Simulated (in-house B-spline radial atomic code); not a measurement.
# Rg³⁷⁺: excited configurations

Aim: the energies of several excited configurations of Rg³⁷⁺ above a reference configuration, each from its own self-consistent run.

The numbers are computed with in-house B-spline radial atomic code version 1 (Dirac-Hartree-Fock, average of configuration, Fermi nucleus, basis-set limit), except any that are marked as measured or tabulated.

## 1. The atom as given

```
element       : roentgenium (Z = 111)
charge        : +37
electrons     : 74
configuration : [Xe] 4f14 5d6
Hamiltonian   : Dirac-Coulomb
nucleus       : Fermi, rms radius 6.052 fm
```

Outer shells as boxes (Hund's rule):

[Xe] 4f14 5d6
```
[Xe] core
4f [↑↓][↑↓][↑↓][↑↓][↑↓][↑↓][↑↓]
5d [↑↓][↑ ][↑ ][↑ ][↑ ]
```

The boxes draw the filling by Hund's rule, which heavy ions in jj coupling don't follow; these runs average over all states of the configuration.

The configuration is taken from the isoelectronic series, and need not be the lowest at this charge.

Settings, as recorded:

```ini
Z = 111
electrons = 74.0
configuration = [Xe] 4f14 5d6
hamiltonian = dirac
method = hf
spin_polarised = False
nucleus = fermi
rms_radius = 6.0522139476378785
mass_number = 282
atomic_mass = 282.169343
speed_of_light = 137.035999084
```

This reference run was done before. Its total energy is -45527.855297 hartree, and its levels are (the highest eight at most):

```csv
orbital,occupation,energy (eV),<r> (bohr)
4d5/2,6,-2673.99,0.2703
4f5/2,6,-2178.65,0.2487
4f7/2,8,-2143.30,0.2537
5s1/2,2,-1870.55,0.4456
5p1/2,2,-1753.26,0.4498
5p3/2,4,-1518.41,0.5132
5d3/2,2.4,-1345.38,0.5257
5d5/2,3.6,-1307.71,0.5424
```

## 2. Run with [Xe] 4f13 5d6 9s1

Settings: those of step 1 with these lines changed.

```diff
@@ -2,3 +2,3 @@
 electrons = 74.0
-configuration = [Xe] 4f14 5d6
+configuration = [Xe] 4f13 5d6 9s1
 hamiltonian = dirac
```

The program writes no log. Results of the run, from its result record (rounded, main fields):

```text
{
  "status": "converged",
  "iterations": 9,
  "energy [hartree]": {"total": -45462.1403402, "kinetic": 64434.7633834, "nuclear": -121919.40802, "coulomb": 12627.5762626, "exact_exchange": -605.071966528},
  "breit [hartree]": {"gaunt": 85.19226, "retardation": -8.623544, "frequency_dependence": -2.45892},
  "qed [hartree]": {"uehling": -28.96481, "wichmann_kroll": 1.82101},
  "recoil [hartree]": 0.04366484,
  "orbitals [hartree, bohr; first row names the columns]": [
    ["name", "occ", "eps", "<r>"],
    ["1s1/2", 2.0, -6947.9507, 0.0099944],
    ["2s1/2", 2.0, -1451.6111, 0.040983],
    ["2p1/2", 2.0, -1412.5369, 0.031927],
    ["2p3/2", 4.0, -1033.8568, 0.045099],
    ["3s1/2", 2.0, -426.21188, 0.10836],
    ["3p1/2", 2.0, -407.62519, 0.10034],
    ["3p3/2", 4.0, -315.38938, 0.12359],
    ["3d3/2", 4.0, -286.85243, 0.10552],
    ["3d5/2", 6.0, -270.98704, 0.11188],
    ["4s1/2", 2.0, -154.951, 0.23119],
    ["4p1/2", 2.0, -145.92364, 0.22673],
    ["4p3/2", 4.0, -118.95383, 0.26708],
    ["4d3/2", 4.0, -104.97189, 0.25823],
    ["4d5/2", 6.0, -100.49358, 0.26897],
    ["5s1/2", 2.0, -70.341584, 0.44234],
    ["5p1/2", 2.0, -66.012092, 0.44619],
    ["5p3/2", 4.0, -57.196546, 0.50862],
    ["4f5/2", 5.5714, -82.482539, 0.24688],
    ["4f7/2", 7.4286, -81.164721, 0.2518],
    ["5d3/2", 2.4, -50.808414, 0.51986],
    ["5d5/2", 3.6, -49.384707, 0.53622],
    ["9s1/2", 1.0, -13.331809, 2.1465]
  ],
  "sum_r [bohr^k]": {"-1": 1099.183, "1": 19.36431, "2": 11.63081},
  "energy_minus_base [hartree]": 65.7149565
}
```

Wall time 2.7 s (1 thread, shared host).

energy_minus_base is the energy less that of the reference run.

Radial density 4πr²n(r) and radial functions P(r) = rR(r):

```csv
r (bohr),4πr²n,4f7/2,5d5/2,9s1/2
0.00138,94.53,0.0000,0.0001,0.0997
0.00217,136.5,0.0000,0.0004,0.1137
0.00342,177.9,0.0000,0.0015,0.1168
0.00537,199.7,0.0001,0.0053,0.0970
0.00845,187.6,0.0005,0.0176,0.0397
0.0133,167.1,0.0028,0.0546,-0.0575
0.0209,194.1,0.0137,0.1531,-0.1522
0.0329,224.1,0.0602,0.3660,-0.1333
0.0517,186.7,0.2264,0.6624,0.0761
0.0812,221.8,0.6807,0.6932,0.2258
0.128,171.7,1.5009,-0.1035,-0.0996
0.201,167.2,2.1149,-1.0179,-0.2426
0.316,98.63,1.6236,0.0180,0.3644
0.497,47.96,0.5275,1.6281,-0.2447
0.781,7.264,0.0483,0.8806,0.1144
1.23,0.05607,0.0006,0.0712,-0.1502
1.93,0.09050,0.0000,0.0004,0.3007
3.04,0.2296,0.0000,0.0000,0.4791
4.78,9.985e-06,0.0000,0.0000,0.0032
7.51,9.831e-09,0.0000,0.0000,-0.0001
```

Clear maxima of the radial density (full grid of the record): 0.0054, 0.033, 0.081, 0.20, 1.5, 2.4 bohr.

X-ray form factor of the spherical density:

```csv
sinθ/λ (1/Å),f (electrons)
0,74.000
0.1,73.197
0.2,71.269
0.3,68.886
0.4,66.079
0.6,58.991
0.8,51.499
1,44.573
1.4,34.051
1.8,26.960
2.5,18.827
4,11.949
6,7.325
```

## 3. [Kr] 4d9 4f14 5s2 5p6 5d6 6f1

Settings: those of step 2 with these lines changed.

```diff
@@ -2,3 +2,3 @@
 electrons = 74.0
-configuration = [Xe] 4f13 5d6 9s1
+configuration = [Kr] 4d9 4f14 5s2 5p6 5d6 6f1
 hamiltonian = dirac
```

From the record:

```text
{
  "status": "converged",
  "iterations": 9,
  "energy [hartree]": {"total": -45453.8836343, "kinetic": 64417.625968, "nuclear": -121941.957294, "coulomb": 12674.6131094, "exact_exchange": -604.1654174},
  "breit [hartree]": {"gaunt": 85.07629, "retardation": -8.60591, "frequency_dependence": -2.457344},
  "qed [hartree]": {"uehling": -28.96176, "wichmann_kroll": 1.820839},
  "recoil [hartree]": 0.04366274,
  "orbitals [hartree, bohr; first row names the columns]": [
    ["name", "occ", "eps", "<r>"],
    ["1s1/2", 2.0, -6947.723, 0.0099944],
    ["2s1/2", 2.0, -1451.2295, 0.040978],
    ["2p1/2", 2.0, -1412.206, 0.031924],
    ["2p3/2", 4.0, -1033.4385, 0.045091],
    ["3s1/2", 2.0, -425.45601, 0.10834],
    ["3p1/2", 2.0, -406.90353, 0.10031],
    ["3p3/2", 4.0, -314.62332, 0.12357],
    ["3d3/2", 4.0, -286.12679, 0.1056],
    ["3d5/2", 6.0, -270.24218, 0.11197],
    ["4s1/2", 2.0, -154.15546, 0.23128],
    ["4p1/2", 2.0, -145.10149, 0.22682],
    ["4p3/2", 4.0, -118.17436, 0.26727],
    ["4d3/2", 3.6, -104.32266, 0.25813],
    ["4d5/2", 5.4, -99.857011, 0.26885],
    ["4f5/2", 6.0, -81.687373, 0.24723],
    ["4f7/2", 8.0, -80.375434, 0.25216],
    ["5s1/2", 2.0, -69.747125, 0.44283],
    ["5p1/2", 2.0, -65.423564, 0.44669],
    ["5p3/2", 4.0, -56.632718, 0.50928],
    ["5d3/2", 2.4, -50.244854, 0.52098],
    ["5d5/2", 3.6, -48.826243, 0.53746],
    ["6f5/2", 0.42857, -25.932572, 0.95495],
    ["6f7/2", 0.57143, -25.751956, 0.96253]
  ],
  "sum_r [bohr^k]": {"-1": 1099.386, "1": 18.17968, "2": 7.555139},
  "energy_minus_base [hartree]": 73.9716624
}
```

Wall time 1.6 s (1 thread, shared host).

## 4. Configuration [Xe] 4f14 5d5 7s1

Settings: those of step 3 with these lines changed.

```diff
@@ -2,3 +2,3 @@
 electrons = 74.0
-configuration = [Kr] 4d9 4f14 5s2 5p6 5d6 6f1
+configuration = [Xe] 4f14 5d5 7s1
 hamiltonian = dirac
```

From the record:

```text
{
  "status": "converged",
  "iterations": 9,
  "energy [hartree]": {"total": -45504.4989215, "kinetic": 64475.011631, "nuclear": -122110.655055, "coulomb": 12740.4556303, "exact_exchange": -609.311128051},
  "breit [hartree]": {"gaunt": 85.19587, "retardation": -8.62083, "frequency_dependence": -2.456511},
  "qed [hartree]": {"uehling": -28.96816, "wichmann_kroll": 1.82118},
  "recoil [hartree]": 0.04365727,
  "orbitals [hartree, bohr; first row names the columns]": [
    ["name", "occ", "eps", "<r>"],
    ["1s1/2", 2.0, -6946.2452, 0.0099944],
    ["2s1/2", 2.0, -1449.8241, 0.040981],
    ["2p1/2", 2.0, -1410.7722, 0.031926],
    ["2p3/2", 4.0, -1032.0487, 0.045096],
    ["3s1/2", 2.0, -424.29548, 0.10836],
    ["3p1/2", 2.0, -405.7149, 0.10034],
    ["3p3/2", 4.0, -313.49472, 0.12362],
    ["3d3/2", 4.0, -284.95925, 0.10555],
    ["3d5/2", 6.0, -269.09219, 0.11192],
    ["4s1/2", 2.0, -153.38822, 0.23165],
    ["4p1/2", 2.0, -144.35114, 0.22725],
    ["4p3/2", 4.0, -117.54981, 0.26789],
    ["4d3/2", 4.0, -103.55154, 0.25923],
    ["4d5/2", 6.0, -99.112348, 0.27008],
    ["5s1/2", 2.0, -69.428687, 0.44429],
    ["5p1/2", 2.0, -65.083078, 0.44841],
    ["5p3/2", 4.0, -56.381841, 0.51147],
    ["4f5/2", 6.0, -80.931388, 0.24838],
    ["4f7/2", 8.0, -79.629348, 0.25338],
    ["5d3/2", 2.0, -50.064585, 0.52337],
    ["5d5/2", 3.0, -48.666925, 0.53982],
    ["7s1/2", 1.0, -25.224521, 1.1421]
  ],
  "sum_r [bohr^k]": {"-1": 1100.906, "1": 18.15546, "2": 7.779219},
  "energy_minus_base [hartree]": 23.3563752
}
```

Run time: 1.3 s. Hardware: 1 thread, shared host.

## 5. Run with [Kr] 4d9 4f14 5s2 5p6 5d7

Settings: those of step 4 with these lines changed.

```diff
@@ -2,3 +2,3 @@
 electrons = 74.0
-configuration = [Xe] 4f14 5d5 7s1
+configuration = [Kr] 4d9 4f14 5s2 5p6 5d7
 hamiltonian = dirac
```

From the record:

```text
{
  "status": "converged",
  "iterations": 9,
  "energy [hartree]": {"total": -45476.9448769, "kinetic": 64440.93207, "nuclear": -122038.322027, "coulomb": 12727.0382142, "exact_exchange": -606.593134458},
  "breit [hartree]": {"gaunt": 85.11447, "retardation": -8.612007, "frequency_dependence": -2.4573},
  "qed [hartree]": {"uehling": -28.96028, "wichmann_kroll": 1.820747},
  "recoil [hartree]": 0.04366346,
  "orbitals [hartree, bohr; first row names the columns]": [
    ["name", "occ", "eps", "<r>"],
    ["1s1/2", 2.0, -6946.8409, 0.0099944],
    ["2s1/2", 2.0, -1450.3679, 0.040979],
    ["2p1/2", 2.0, -1411.3357, 0.031924],
    ["2p3/2", 4.0, -1032.5852, 0.045093],
    ["3s1/2", 2.0, -424.68785, 0.10835],
    ["3p1/2", 2.0, -406.12677, 0.10032],
    ["3p3/2", 4.0, -313.86717, 0.12358],
    ["3d3/2", 4.0, -285.35568, 0.10562],
    ["3d5/2", 6.0, -269.47757, 0.11199],
    ["4s1/2", 2.0, -153.46645, 0.23133],
    ["4p1/2", 2.0, -144.41288, 0.22687],
    ["4p3/2", 4.0, -117.50139, 0.26739],
    ["4d3/2", 3.6, -103.65391, 0.25813],
    ["4d5/2", 5.4, -99.19336, 0.26885],
    ["4f5/2", 6.0, -81.00392, 0.24746],
    ["4f7/2", 8.0, -79.694168, 0.2524],
    ["5s1/2", 2.0, -69.226258, 0.44383],
    ["5p1/2", 2.0, -64.926513, 0.44786],
    ["5p3/2", 4.0, -56.199258, 0.51082],
    ["5d3/2", 2.8, -49.7643, 0.52316],
    ["5d5/2", 4.2, -48.357604, 0.53984]
  ],
  "sum_r [bohr^k]": {"-1": 1100.254, "1": 17.78203, "2": 6.86774},
  "energy_minus_base [hartree]": 50.9104198
}
```

Run time: 1.3 s. Hardware: 1 thread, shared host.

## 6. Configuration [Kr] 4d9 4f14 5s2 5p6 5d6 9p1

Settings: those of step 5 with these lines changed.

```diff
@@ -2,3 +2,3 @@
 electrons = 74.0
-configuration = [Kr] 4d9 4f14 5s2 5p6 5d7
+configuration = [Kr] 4d9 4f14 5s2 5p6 5d6 9p1
 hamiltonian = dirac
```

From the record:

```text
{
  "status": "converged",
  "iterations": 9,
  "energy [hartree]": {"total": -45440.4642191, "kinetic": 64405.9678876, "nuclear": -121868.933628, "coulomb": 12626.4499947, "exact_exchange": -603.948473316},
  "breit [hartree]": {"gaunt": 85.08148, "retardation": -8.606183, "frequency_dependence": -2.458163},
  "qed [hartree]": {"uehling": -28.96256, "wichmann_kroll": 1.820897},
  "recoil [hartree]": 0.04365373,
  "orbitals [hartree, bohr; first row names the columns]": [
    ["name", "occ", "eps", "<r>"],
    ["1s1/2", 2.0, -6948.3915, 0.0099944],
    ["2s1/2", 2.0, -1451.9224, 0.040979],
    ["2p1/2", 2.0, -1412.8937, 0.031924],
    ["2p3/2", 4.0, -1034.1343, 0.045091],
    ["3s1/2", 2.0, -426.15961, 0.10834],
    ["3p1/2", 2.0, -407.60729, 0.10031],
    ["3p3/2", 4.0, -315.32248, 0.12356],
    ["3d3/2", 4.0, -286.82761, 0.1056],
    ["3d5/2", 6.0, -270.94246, 0.11197],
    ["4s1/2", 2.0, -154.82195, 0.23124],
    ["4p1/2", 2.0, -145.76912, 0.22677],
    ["4p3/2", 4.0, -118.82812, 0.2672],
    ["4d3/2", 3.6, -104.97806, 0.25804],
    ["4d5/2", 5.4, -100.509, 0.26875],
    ["4f5/2", 6.0, -82.346167, 0.24711],
    ["4f7/2", 8.0, -81.032598, 0.25204],
    ["5s1/2", 2.0, -70.343783, 0.44251],
    ["5p1/2", 2.0, -66.017827, 0.44633],
    ["5p3/2", 4.0, -57.207613, 0.50872],
    ["5d3/2", 2.4, -50.813948, 0.52028],
    ["5d5/2", 3.6, -49.390513, 0.53667],
    ["9p1/2", 0.33333, -12.910909, 2.1919],
    ["9p3/2", 0.66667, -12.154056, 2.3294]
  ],
  "sum_r [bohr^k]": {"-1": 1098.728, "1": 19.49268, "2": 12.31403},
  "energy_minus_base [hartree]": 87.3910776
}
```

Run time: 2.3 s. Hardware: 1 thread, shared host.

## 7. Energies above the reference

| net move | configuration | energy above the reference (eV) | largest <r> (bohr) |
| --- | --- | --- | --- |
| 5d → 7s | [Xe] 4f14 5d5 7s1 | 635.56 | 1.14 |
| 4d → 5d | [Kr] 4d9 4f14 5s2 5p6 5d7 | 1385.34 | 0.540 |
| 4f → 9s | [Xe] 4f13 5d6 9s1 | 1788.20 | 2.15 |
| 4d → 6f | [Kr] 4d9 4f14 5s2 5p6 5d6 6f1 | 2012.87 | 0.963 |
| 4d → 9p | [Kr] 4d9 4f14 5s2 5p6 5d6 9p1 | 2378.03 | 2.33 |

Quantum defects of the promoted electron, δ = n − ζ/√(−2ε) with ζ = 38 and ε its orbital energy in hartree:

| promotion | δ |
| --- | --- |
| 5d → 7s | 1.650 |
| 4f → 9s | 1.641 |
| 4d → 6f | 0.713 |
| 4d → 9p | 1.371 |

What this shows: At the bottom stands 5d → 7s (635.56 eV), at the top 4d → 9p (2378.03 eV). Koopmans' estimate of the ionisation threshold is 1307.71 eV; 4 configurations exceed it by over 2 % and could autoionise. Two partly filled shells share a symmetry and can mix in the average, which may lower the energy, for: 4d → 5d; 4d → 6f; 4d → 9p. These are averages over configurations, without correlation, not spectroscopic levels.
